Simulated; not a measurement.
**CH5FGe: atomisation energy in Python**

How much energy holds CH5FGe together? Aim: an atomisation energy, for CH5FGe, run from a script.

All numbers are computed with an electronic-structure code through its Python package. Level of theory: CAM-B3LYP/def2-TZVP.

**1. The system**

Bond lengths: C1–Ge2 1.964 Å, Ge2–F3 1.751 Å, C1–H4 1.086 Å, C1–H5 1.088 Å, C1–H6 1.088 Å, Ge2–H7 1.505 Å, Ge2–H8 1.505 Å. Angles: C1–Ge2–F3 104.7°, C1–Ge2–H7 116.9°, C1–Ge2–H8 116.8°, F3–Ge2–H7 101.7°, F3–Ge2–H8 101.8°, H7–Ge2–H8 112.1°, Ge2–C1–H4 111.8°, Ge2–C1–H5 109.7°, Ge2–C1–H6 109.7°, H4–C1–H5 108.7°, H4–C1–H6 108.6°, H5–C1–H6 108.3°.

No structure file is read: the coordinates are typed or built in the script.

**2. The script**

File ch5fge.py:

```python
"""Energy to split CH5FGe into its atoms."""

from collections import Counter

import dft as az


def total_energy(molecule, charge=0, unpaired=0):
    calc = molecule.calculation().basis(gaussian="def2-TZVP").functional("CAM-B3LYP")
    if charge:
        calc = calc.charge(charge)
    if unpaired:
        calc = calc.spin("collinear", total=unpaired)
    return calc.run().report["free_energy_ev"]

GEOMETRY = """
C    -0.61593    0.80256   -0.34624
Ge    0.44664   -0.76685    0.16760
F     1.41382   -0.22279    1.52236
H    -1.26101    0.59211   -1.19367
H     0.04761    1.62364   -0.60876
H    -1.23415    1.11691    0.49187
H     1.50523   -1.21964   -0.80223
H    -0.30222   -1.92594    0.76907
"""

geometry = az.Crystal.molecule()
for line in GEOMETRY.strip().splitlines():
    symbol, *xyz = line.split()
    geometry = geometry.atom(symbol, [float(v) for v in xyz])

# Hund ground states
unpaired = {"C": 2, "Ge": 2, "F": 1, "H": 1}
counts = Counter(site.symbol for site in geometry.cartesian_sites)
atom_energy = {s: total_energy(az.Crystal.molecule().atom(s, (0, 0, 0)), 0, unpaired[s]) for s in counts}
whole = total_energy(geometry, 0, 0)
for s, e in atom_energy.items():
    print(f"{s:2s} x{counts[s]}  {e:14.5f} eV")
print(f"CH5FGe: {whole:.5f} eV")
split = sum(counts[s] * e for s, e in atom_energy.items()) - whole
print(f"atomisation energy (no zero-point term): {split:.3f} eV, {split / sum(counts.values()):.3f} eV an atom")
```

**3. The calls as engine input**

The package turns the script's settings into the engine's input (first run):

```yaml
crystal:
  periodic: [false, false, false]
  atoms:
    - { symbol: C, position_ang: [0.0, 0.0, 0.0] }
basis:
  gaussian:
    orbitals: def2-TZVP
hamiltonian:
  xc: cam_b3lyp
magnetization:
  spin_polarized: true
  initial_magnetization: 2.0
```

**4. The run**

Run with:

```sh
$ python ch5fge.py
```

Output:

```text
C  x1     -1029.59771 eV
Ge x1    -56519.08593 eV
F  x1     -2714.25007 eV
H  x5       -13.57334 eV
CH5FGe: -60358.43926 eV
atomisation energy (no zero-point term): 27.639 eV, 3.455 eV an atom
```

Run time: 5.2 s. Hardware: 1 thread of Arm Neoverse V2, shared host; peak memory 0.36 GiB.

**5. What changed from run to run**

The engine's inputs for some of the other runs:

Run 2, against run 1:

```diff
@@ -4 +4 @@
-    - { symbol: C, position_ang: [0.0, 0.0, 0.0] }
+    - { symbol: Ge, position_ang: [0.0, 0.0, 0.0] }
```

Run 4, against run 1:

```diff
@@ -4 +4 @@
-    - { symbol: C, position_ang: [0.0, 0.0, 0.0] }
+    - { symbol: H, position_ang: [0.0, 0.0, 0.0] }
@@ -12 +12 @@
-  initial_magnetization: 2.0
+  initial_magnetization: 1.0
```

Run 5, against run 1:

```diff
@@ -4 +4,8 @@
-    - { symbol: C, position_ang: [0.0, 0.0, 0.0] }
+    - { symbol: C, position_ang: [-0.61593, 0.80256, -0.34624] }
+    - { symbol: Ge, position_ang: [0.44664, -0.76685, 0.1676] }
+    - { symbol: F, position_ang: [1.41382, -0.22279, 1.52236] }
+    - { symbol: H, position_ang: [-1.26101, 0.59211, -1.19367] }
+    - { symbol: H, position_ang: [0.04761, 1.62364, -0.60876] }
+    - { symbol: H, position_ang: [-1.23415, 1.11691, 0.49187] }
+    - { symbol: H, position_ang: [1.50523, -1.21964, -0.80223] }
+    - { symbol: H, position_ang: [-0.30222, -1.92594, 0.76907] }
@@ -10,3 +16,0 @@
-magnetization:
-  spin_polarized: true
-  initial_magnetization: 2.0
```

**6. Run by run**

The 5 runs, in the order started:

```csv
run,system,unpaired or total moment,energy (eV),<S²>,SCF cycles,CPU time (s)
1,C,2,-1029.5977,2.00,12,0.18
2,Ge,2,-56519.0859,2.00,13,0.72
3,F,1,-2714.2501,0.75,12,0.19
4,H,1,-13.5733,0.75,8,0.07
5,CH5FGe,not set,-60358.4393,0.00,16,3.6
```

Totals carry meaning only in balanced differences at one level of theory.

**7. What came out**

```
                         quantity      value
atomisation energy, no zero point  27.639 eV
                    runs compared          5
```

In words: Zero-point motion and spin-orbit terms of the atoms are left out, and both would lower it. 27.639 eV from the electronic energies, without the zero-point term. The geometry is a force-field or estimated start, not a minimum of this method, and the basis set is short of its limit. All parts are taken at fixed geometry, without zero-point energy.
